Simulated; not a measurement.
# NaBiW2O8: band edges up the ladder, part 3 of 3

Aim: the gap, band edges and levels at named points of NaBiW2O8.

DFT PBE+U, scalar-relativistic, plane waves, PAW. Earlier steps stand in the parts before.

### Step 6. Levels with PBE+U

Input file input.yaml:

```yaml
crystal:
  lattice:
    - [2.7309292531, 2.708326391, -5.8803415081]
    - [2.6200589023, 2.6775876524, 5.8141402299]
    - [5.3608190872, -5.3958561921, -0.0372122245]
  atoms:
    - { symbol: Na, position: [-0.002458978, 0.4998857054, 0.2410751368] }
    - { symbol: Bi, position: [0.5023600554, 0.0013570112, 0.7618694402] }
    - { symbol: Na, position: [0.502458978, 0.5001142946, 0.0089248632] }
    - { symbol: Bi, position: [-0.0023600554, -0.0013570112, 0.4881305598] }
    - { symbol: W, position: [0.0045793826, 0.5082267802, 0.7430769757] }
    - { symbol: W, position: [0.5002086541, -0.0018709657, 0.2553792428] }
    - { symbol: W, position: [-0.0002086541, 0.0018709657, -0.0053792428] }
    - { symbol: W, position: [0.4954206174, 0.4917732198, 0.5069230243] }
    - { symbol: O, position: [0.0936294717, 0.2763219037, 0.033495851] }
    - { symbol: O, position: [0.6213137603, 0.7786614495, 0.5514834402] }
    - { symbol: O, position: [0.7250669842, 0.898074028, 0.9468613508] }
    - { symbol: O, position: [0.2162176062, 0.3763804497, 0.4658736613] }
    - { symbol: O, position: [0.5377862202, 0.3614906334, 0.6965706989] }
    - { symbol: O, position: [0.0404590855, 0.8872599334, 0.1986836511] }
    - { symbol: O, position: [0.6144304411, 0.4338961894, 0.3202290389] }
    - { symbol: O, position: [0.139009355, 0.975550587, 0.796953056] }
    - { symbol: O, position: [0.8855695589, 0.5661038106, 0.9297709611] }
    - { symbol: O, position: [0.360990645, 0.024449413, 0.453046944] }
    - { symbol: O, position: [0.4595409145, 0.1127400666, 0.0513163489] }
    - { symbol: O, position: [0.9622137798, 0.6385093666, 0.5534293011] }
    - { symbol: O, position: [0.4063705283, 0.7236780963, 0.216504149] }
    - { symbol: O, position: [0.8786862397, 0.2213385505, 0.6985165598] }
    - { symbol: O, position: [0.2837823938, 0.6236195503, 0.7841263387] }
    - { symbol: O, position: [0.7749330158, 0.101925972, 0.3031386492] }
basis:
  ecutwfc: 420
kpoints:
  mp_grid: { grid: [4, 4, 4] }
  band_path:
    path: [[0.0, 0.0, 0.0], [0.0, 0.5, 0.5], [0.5, 0.0, 0.5]]
    npoints: 1
hamiltonian:
  xc: pbe
  hubbard: { sites: [{ species: W, l: d, u_eff: 6.2 }] }
scf:
  occupations: { method: gaussian, width: 0.02 }
  n_extra_bands: 15
output:
  forces: true
  stress: true
  eigenvalues: true
  write_density: true
  write_potential: true
  elf: true
  volumetric_format: npy
```

Run with:

```console
dft run input.yaml --threads 8 --pin off --max-ram 22528MiB --backend cpu --events-out ev --progress --plain --runs-dir out
```

The program printed:

```text
Warning: RAYON_NUM_THREADS=8 ignored (pool sized by the plan → 8); use --threads N
Na: projections on atomic orbitals take those of the free atom [He] 2s2 2p6 3s1, of charge +0.00 (hamiltonian.pseudopotentials.projection_atoms); the dataset's partial waves leave at most 1.8e-8 of an orbital's norm unspanned inside its sphere
Bi: projections on atomic orbitals take those of the free atom [Xe 4f14] 5d10 6s2 6p3, of charge +0.00 (hamiltonian.pseudopotentials.projection_atoms); the dataset's partial waves leave at most 4.7e-5 of an orbital's norm unspanned inside its sphere
W: projections on atomic orbitals take those of the free atom [Kr 4d10 4f14] 5s2 5p6 5d4 6s2, of charge +0.00 (hamiltonian.pseudopotentials.projection_atoms); the dataset's partial waves leave at most 6.5e-5 of an orbital's norm unspanned inside its sphere
O: projections on atomic orbitals take those of the free atom [He] 2s2 2p4, of charge +0.00 (hamiltonian.pseudopotentials.projection_atoms); the dataset's partial waves leave at most 1.9e-8 of an orbital's norm unspanned inside its sphere
scf.n_extra_bands = 15 over 100 filled bands (N_el = 200.0): the run solves 115 bands
Engine: dft, x86_64-unknown-linux-gnu
Pseudopotentials: kind: paw
Pseudopotential: Na, paw, valence charge 9, recommended cutoff 420 eV (normal), Na.paw
Pseudopotential: Bi, paw, valence charge 15, recommended cutoff 420 eV (normal), Bi.paw
Pseudopotential: W, paw, valence charge 14, recommended cutoff 420 eV (normal), W.paw
Pseudopotential: O, paw, valence charge 6, recommended cutoff 420 eV (normal), O.paw
Functional definition: PBE
  parameter kappa = 0.804
  parameter beta = 0.06672455060314922
  exchange = pbe_x(kappa = kappa, mu = beta*pi^2/3)
  correlation = pbe_c(beta = beta)
Crystal: 24 atoms, lattice volume = 337.622 Å³
Basis set: ecut = 420 eV, 6601 PW (Γ), exchange–correlation on 96×96×108 points (8 copies of the dense FFT grid, shifted against one another)
Bands: 115, of which v1, the nominal top of the filled ones, is band 100 counted from 1 (99 counted from 0)
Symmetry: 2 space group operations
Space group: P-1 (ITA 2), of the structure as read, at distance tolerance 7.0e-5 Å
k-points: 36 of 64
Non-local potential: Na, projectors of the file, l = 0: 3, l = 1: 2, l = 2: 1
Non-local potential: Bi, projectors of the file, l = 0: 2, l = 1: 2, l = 2: 2, l = 3: 2
Non-local potential: W, projectors of the file, l = 0: 3, l = 1: 2, l = 2: 2, l = 3: 1
Non-local potential: O, projectors of the file, l = 0: 2, l = 1: 2, l = 2: 1
PAW form: soft (Blöchl's): semilocal exchange-correlation on the pseudo side does not see the compensation charge
PAW one-centre angular grid: Na, 110 points (default); XC on 64 Gauss nodes
PAW one-centre angular grid: Bi, 590 points (default); XC on 64 Gauss nodes
PAW one-centre angular grid: W, 590 points (default); XC on 64 Gauss nodes
PAW one-centre angular grid: O, 110 points (default); XC on 64 Gauss nodes
Initial density: superposition of atomic densities (chi_scale 0.1, normalization cell, long waves of neutral atoms under a Hubbard term (reshape's long-wave potential 0.07 eV rms, cloud 2.32 Å wide))
Initial wavefunctions: pseudopotential atomic-orbital guess
Functional: x = pbe(κ = 0.804, μ = 0.2195149727645171), c = pbe(β = 0.06672455060314922)
SCF iter   1: F=—  HF=-78375.550377 eV  |F-HF|=—  |Δ(HF+E_count)|=         —  Δρ=1.09e-1  dr2=4.92e1  ethr=3.10e-3  ⟨swp⟩=6.0  Hψ=14244  notcnv=0  defer=10
preconditioner: auto → Resta (q_TF=auto, 2.500 Å⁻¹)  ε∞=4.1  [insulator: Δε(μ)=4.718 eV  Ē_g=14.133 eV  σ=0.020 eV  W_gap=1.00  n_scr=84 (ndim 8)  ℏωp=24.9 eV  f_vac=0.008  D(μ)=0.00/eV (n_scr^D=0)  ε∞_Penn≈4.1]
SCF iter   2: F=—  HF=-78365.168497 eV  |F-HF|=—  |Δ(HF+E_count)|=    1.04e1  Δρ=5.17e-2  dr2=5.19e0  ethr=3.10e-3  ⟨swp⟩=3.0  Hψ=8693  notcnv=0  defer=334
SCF iter   3: F=—  HF=-78364.272142 eV  |F-HF|=—  |Δ(HF+E_count)|=   8.96e-1  Δρ=2.28e-2  dr2=1.69e0  ethr=2.59e-3  ⟨swp⟩=2.0  Hψ=5740  notcnv=0  defer=334
SCF iter   4: F=—  HF=-78364.013880 eV  |F-HF|=—  |Δ(HF+E_count)|=   2.58e-1  Δρ=1.04e-2  dr2=3.34e-1  ethr=8.44e-4  ⟨swp⟩=2.0  Hψ=5539  notcnv=0  defer=334
SCF iter   5: F=—  HF=-78363.944191 eV  |F-HF|=—  |Δ(HF+E_count)|=   6.97e-2  Δρ=4.29e-3  dr2=7.08e-2  ethr=1.67e-4  ⟨swp⟩=2.2  Hψ=7642  notcnv=0  defer=329
SCF iter   6: F=—  HF=-78363.933597 eV  |F-HF|=—  |Δ(HF+E_count)|=   1.06e-2  Δρ=1.24e-3  dr2=6.41e-3  ethr=3.54e-5  ⟨swp⟩=2.1  Hψ=5752  notcnv=0  defer=329
SCF iter   7: F=—  HF=-78363.935008 eV  |F-HF|=—  |Δ(HF+E_count)|=   1.41e-3  Δρ=4.12e-4  dr2=7.04e-4  ethr=3.20e-6  ⟨swp⟩=2.0  Hψ=5625  notcnv=0  defer=329
SCF iter   8: F=—  HF=-78363.935270 eV  |F-HF|=—  |Δ(HF+E_count)|=   2.62e-4  Δρ=2.32e-4  dr2=1.72e-4  ethr=3.52e-7  ⟨swp⟩=2.0  Hψ=7267  notcnv=0  defer=329
SCF iter   9: F=—  HF=-78363.935269 eV  |F-HF|=—  |Δ(HF+E_count)|=   1.01e-6  Δρ=9.22e-5  dr2=2.66e-5  ethr=8.60e-8  ⟨swp⟩=2.0  Hψ=6122  notcnv=0  defer=329
SCF iter  10: F=—  HF=-78363.935895 eV  |F-HF|=—  |Δ(HF+E_count)|=   6.27e-4  Δρ=2.53e-5  dr2=2.17e-6  ethr=1.33e-8  ⟨swp⟩=2.0  Hψ=5585  notcnv=0  defer=329
SCF iter  11: F=—  HF=-78363.935899 eV  |F-HF|=—  |Δ(HF+E_count)|=   3.10e-6  Δρ=1.77e-5  dr2=1.08e-6  ethr=1.09e-9  ⟨swp⟩=2.0  Hψ=6411  notcnv=0  defer=329
SCF iter  12: F=-78363.935899 eV  HF=-78363.935899 eV  |F-HF|=5.79e-8  |Δ(HF+E_count)|=   5.25e-8  Δρ=5.19e-6  dr2=9.95e-8  ethr=5.00e-11  ⟨swp⟩=16.8  Hψ=36375  notcnv=0
SCF 1 converged in 12 iterations: F = -78363.935899 eV  dr2 = 9.95e-8
NSCF: frozen V_eff on 3 k-points
SCF converged after 12 iterations
Free energy (F): -78363.935899 eV
Harris-Foulkes:  -78363.935899 eV  (|F-HF|=5.79e-8)
Internal energy: -78363.935899 eV  (E = F + TS)
E sigma→0 (E₀):  -78363.935899 eV
Fermi energy:    8.530086 eV
--- Per-component energies (eV) ---
  E_band       = -1852.293961
  E_kinetic    = 5413.882858
  E_local      = -16013.230116  (includes V_loc(G=0)·N_el)
  E_nonlocal   = 2122.960111
  E_hartree    = 5581.760387
  E_xc         = -2620.605268
  E_vxc        = -2836.622455  (∫ρ·V_xc dr)
  E_hubbard    = 28.750310  (on-site DFT+U / exact-exchange correction)
  E_vhub       = 12.141652  (the Hubbard potential's part of the band-sum identity)
  E_paw        = -58624.653811  (= ΣΔE_a)
  E_vpaw       = -1714.980614  (= ΣTr[D̂ρ^β])
  E_aug_tail   = 0.037946  (compensation charges beyond the density's cutoff)
  E_ewald      = -14252.838316
  E_smearing   = -0.000000  (= −TS)
  E_closure    = -0.000000  (closes the sum)
  Σ components = -78363.935899   (vs F -78363.935899, Δ=0.00e0)
--- Forces (eV/Å), atoms counted from 1 ---
  atom   1  Na    -0.00058351     0.00083555    -0.00023073
  atom   2  Bi    -0.00037591    -0.00026641     0.00032166
  atom   3  Na     0.00058351    -0.00083555     0.00023073
  atom   4  Bi     0.00037591     0.00026641    -0.00032166
  atom   5  W     -0.00094431    -0.00357293     0.00094245
  atom   6  W     -0.00139048     0.00167430     0.00320591
  atom   7  W      0.00139048    -0.00167430    -0.00320591
  atom   8  W      0.00094431     0.00357293    -0.00094245
  atom   9  O     -0.00007772    -0.00051614    -0.00042688
  atom  10  O      0.00029609    -0.00088405    -0.00030968
  atom  11  O      0.00066337    -0.00044568    -0.00080928
  atom  12  O     -0.00193163    -0.00084673     0.00171852
  atom  13  O      0.00213553    -0.00180094    -0.00009454
  atom  14  O      0.00055633     0.00072926     0.00188948
  atom  15  O     -0.00118431     0.00013357     0.00082615
  atom  16  O     -0.00004165    -0.00111491     0.00171199
  atom  17  O      0.00118431    -0.00013357    -0.00082615
  atom  18  O      0.00004165     0.00111491    -0.00171199
  atom  19  O     -0.00055633    -0.00072926    -0.00188948
  atom  20  O     -0.00213553     0.00180094     0.00009454
  atom  21  O      0.00007772     0.00051614     0.00042688
  atom  22  O     -0.00029609     0.00088405     0.00030968
  atom  23  O      0.00193163     0.00084673    -0.00171852
  atom  24  O     -0.00066337     0.00044568     0.00080928
  max |Σ_I F_I| component: 7.59e-19 eV/Å
--- Stress (GPa, compression-positive) ---
       -0.017294      -0.005027      -0.024395
       -0.005027       0.001134       0.000682
       -0.024395       0.000683      -0.005151
  P = ⅓ Tr σ = -0.0071 GPa (-0.071 kbar)
--- Band table (eV; the first three rows and the last of 36) ---
  k-point 0: bands = ["-67.7413", "-67.7412", "-67.6839", "-67.6836", "-42.0767", "-42.0761", "-32.1114", "-32.1099", "-32.1078", "-32.1001", "-32.0729", "-32.0705", "-32.0535", "-32.0470", "-32.0470", "-32.0406", "-32.0136", "-32.0115", "-15.0758", "-15.0596", "-15.0445", "-15.0278", "-15.0254", "-15.0231", "-15.0218", "-15.0213", "-15.0114", "-14.9946", "-14.0081", "-14.0074", "-14.0015", "-14.0008", "-13.9926", "-13.9803", "-10.9333", "-10.1487", "-10.1304", "-9.8762", "-9.8716", "-9.7452", "-9.6553", "-9.6051", "-9.5970", "-9.5671", "-9.5060", "-9.4793", "-9.3650", "-9.3596", "-9.2893", "-9.2552", "-2.4615", "-2.2315", "1.6433", "1.9485", "2.0350", "2.1178", "2.2022", "2.5616", "2.5835", "2.7965", "2.8537", "2.9826", "3.1700", "3.2382", "3.2940", "3.3892", "3.4953", "3.5189", "3.5931", "3.6133", "3.6540", "3.8278", "3.9162", "3.9526", "4.0695", "4.2596", "4.3380", "4.4405", "4.7078", "4.9047", "5.0228", "5.0230", "5.1305", "5.1485", "5.3055", "5.3105", "5.3420", "5.5659", "5.5948", "5.7775", "5.7958", "5.9249", "5.9423", "5.9980", "6.1290", "6.1958", "6.3893", "6.4062", "6.4562", "6.5817", "10.7317", "11.0532", "11.0546", "11.1110", "11.2070", "11.2455", "11.3809", "11.5617", "11.6289", "11.7471", "12.0107", "12.0821", "12.5731", "12.6980", "12.8273"]
  k-point 1: bands = ["-67.7413", "-67.7412", "-67.6839", "-67.6836", "-42.0768", "-42.0763", "-32.1113", "-32.1100", "-32.1078", "-32.1002", "-32.0729", "-32.0705", "-32.0535", "-32.0471", "-32.0470", "-32.0406", "-32.0136", "-32.0115", "-15.0748", "-15.0586", "-15.0449", "-15.0281", "-15.0256", "-15.0231", "-15.0219", "-15.0213", "-15.0112", "-14.9946", "-14.0081", "-14.0074", "-14.0016", "-14.0012", "-13.9925", "-13.9803", "-10.8685", "-10.3860", "-10.0004", "-9.8582", "-9.8293", "-9.7548", "-9.6737", "-9.6354", "-9.5868", "-9.5406", "-9.5351", "-9.4502", "-9.3725", "-9.3657", "-9.2927", "-9.2419", "-2.4793", "-2.2243", "1.6946", "2.0167", "2.0430", "2.1033", "2.1585", "2.5848", "2.6226", "2.8044", "2.8812", "2.9995", "3.1366", "3.2622", "3.3111", "3.3243", "3.3983", "3.5276", "3.5667", "3.6201", "3.6965", "3.7774", "3.8739", "3.9433", "4.0178", "4.3203", "4.4343", "4.4905", "4.7260", "4.8754", "4.9703", "4.9885", "5.0607", "5.1355", "5.2499", "5.4104", "5.4582", "5.5615", "5.6119", "5.7767", "5.8909", "5.9217", "5.9491", "5.9950", "6.1428", "6.2016", "6.2707", "6.3178", "6.4420", "6.6072", "10.6532", "10.7737", "10.8415", "10.9835", "11.2194", "11.2871", "11.4955", "11.5332", "11.7643", "11.9099", "12.0552", "12.1406", "12.4215", "12.5061", "13.0735"]
  k-point 2: bands = ["-67.7414", "-67.7412", "-67.6839", "-67.6836", "-42.0768", "-42.0764", "-32.1113", "-32.1100", "-32.1077", "-32.1002", "-32.0729", "-32.0705", "-32.0535", "-32.0471", "-32.0470", "-32.0406", "-32.0136", "-32.0115", "-15.0738", "-15.0576", "-15.0453", "-15.0283", "-15.0257", "-15.0231", "-15.0220", "-15.0213", "-15.0110", "-14.9946", "-14.0081", "-14.0074", "-14.0017", "-14.0014", "-13.9925", "-13.9803", "-10.7414", "-10.5866", "-9.9516", "-9.8544", "-9.8072", "-9.7255", "-9.7084", "-9.6639", "-9.5828", "-9.5618", "-9.4982", "-9.4370", "-9.3827", "-9.3716", "-9.2959", "-9.2304", "-2.4958", "-2.2182", "1.8034", "1.9256", "2.0397", "2.1265", "2.2297", "2.5693", "2.6646", "2.8799", "2.8932", "2.9689", "3.0752", "3.2171", "3.3045", "3.3389", "3.3618", "3.4141", "3.6277", "3.6329", "3.7302", "3.7344", "3.8410", "3.9098", "4.0631", "4.3864", "4.5790", "4.5909", "4.6520", "4.7922", "4.8305", "4.8722", "5.0724", "5.1446", "5.3370", "5.4330", "5.4756", "5.6415", "5.7107", "5.7927", "5.8525", "5.9426", "6.0149", "6.0183", "6.0546", "6.1272", "6.1636", "6.3213", "6.4109", "6.6298", "10.5345", "10.5685", "10.7619", "10.9339", "11.2534", "11.3163", "11.5167", "11.5994", "11.7229", "11.9786", "12.0193", "12.2476", "12.2953", "12.4658", "13.1659"]
  k-point 35: bands = ["-67.7413", "-67.7413", "-67.6837", "-67.6837", "-42.0766", "-42.0765", "-32.1096", "-32.1093", "-32.1065", "-32.1038", "-32.0735", "-32.0707", "-32.0510", "-32.0500", "-32.0462", "-32.0404", "-32.0143", "-32.0113", "-15.0687", "-15.0615", "-15.0475", "-15.0450", "-15.0244", "-15.0244", "-15.0194", "-15.0159", "-14.9979", "-14.9966", "-14.0105", "-14.0067", "-14.0025", "-14.0014", "-13.9891", "-13.9835", "-10.4098", "-10.3615", "-10.3123", "-10.2984", "-9.8670", "-9.8490", "-9.6058", "-9.6013", "-9.4945", "-9.4767", "-9.4501", "-9.4363", "-9.3693", "-9.3447", "-9.3111", "-9.2506", "-2.3712", "-2.3274", "1.9730", "2.1112", "2.1641", "2.2036", "2.4949", "2.6416", "2.6971", "2.7682", "2.9758", "2.9843", "3.1201", "3.1798", "3.2100", "3.3324", "3.3458", "3.4478", "3.4653", "3.6072", "3.7313", "3.7629", "3.9099", "3.9876", "3.9993", "4.1040", "4.3093", "4.3871", "4.4967", "4.6584", "4.7719", "4.9022", "4.9817", "5.0150", "5.0985", "5.1260", "5.6055", "5.7188", "5.7389", "5.8459", "5.8734", "5.9369", "5.9540", "6.0831", "6.1349", "6.2915", "6.3378", "6.3778", "6.4545", "6.6225", "10.4741", "10.7882", "11.0400", "11.0782", "11.2958", "11.4318", "11.4439", "11.5460", "11.5752", "11.7912", "12.0268", "12.0583", "12.5255", "12.9007", "12.9904"]
Occupation matrices written to <dir>
```

Run time: 15 s. Hardware: 8 threads of Intel Xeon 6975P-C (Granite Rapids), shared host; peak memory 3 GiB.

Levels at named points, in eV from the top of the last band filled by count:

| point | band 98 | band 99 | band 100 | band 101 | band 102 | band 103 |
| --- | --- | --- | --- | --- | --- | --- |
| Γ | -0.30 | -0.25 | -0.12 | 4.03 | 4.35 | 4.35 |
| top* | -0.38 | -0.30 | 0.00 | 3.84 | 3.86 | 4.01 |
| bottom* | -0.48 | -0.24 | -0.21 | 3.66 | 3.72 | 4.33 |

* Points where the relaxation's level has its edges, typed into the path; another level's edges can lie beside them.

### Step 7. The ladder

| level | k mesh | gap (eV) | least direct gap (eV) | top at | bottom at | CPU time (s) |
| --- | --- | --- | --- | --- | --- | --- |
| PBE+U | 4×4×4 | 3.66 | 3.82 | (0.00, 0.50, 0.50) | (0.50, 0.00, 0.50) | 110 |

Gaps are by band count over the mesh and the named points; a gap of 0 means that the bands overlap or touch.

### Step 8. Outcome

What follows sums up all 3 parts. Changes of volume or cell count from the first structure of part 1.

```
            quantity                                                                      value
        relaxed cell  a = 6.917 Å, b = 7.026 Å, c = 7.606 Å, α = 89.74°, β = 89.33°, γ = 65.98°
space group (0.01 Å)                                                                P-1 (No. 2)
              volume                                                              14.07 Å³/atom
          gap, PBE+U                                                          3.66 eV, indirect
```

In words: Relaxation lowered the volume by 2.5 %. The shape changed too: the edges of the input's cell moved by +0.7, -0.9, -1.5 %. At PBE+U the gap is 3.66 eV, from (0.00, 0.50, 0.50) to (0.50, 0.00, 0.50). These runs have no spin-orbit coupling; with Bi, W it would split and shift bands.
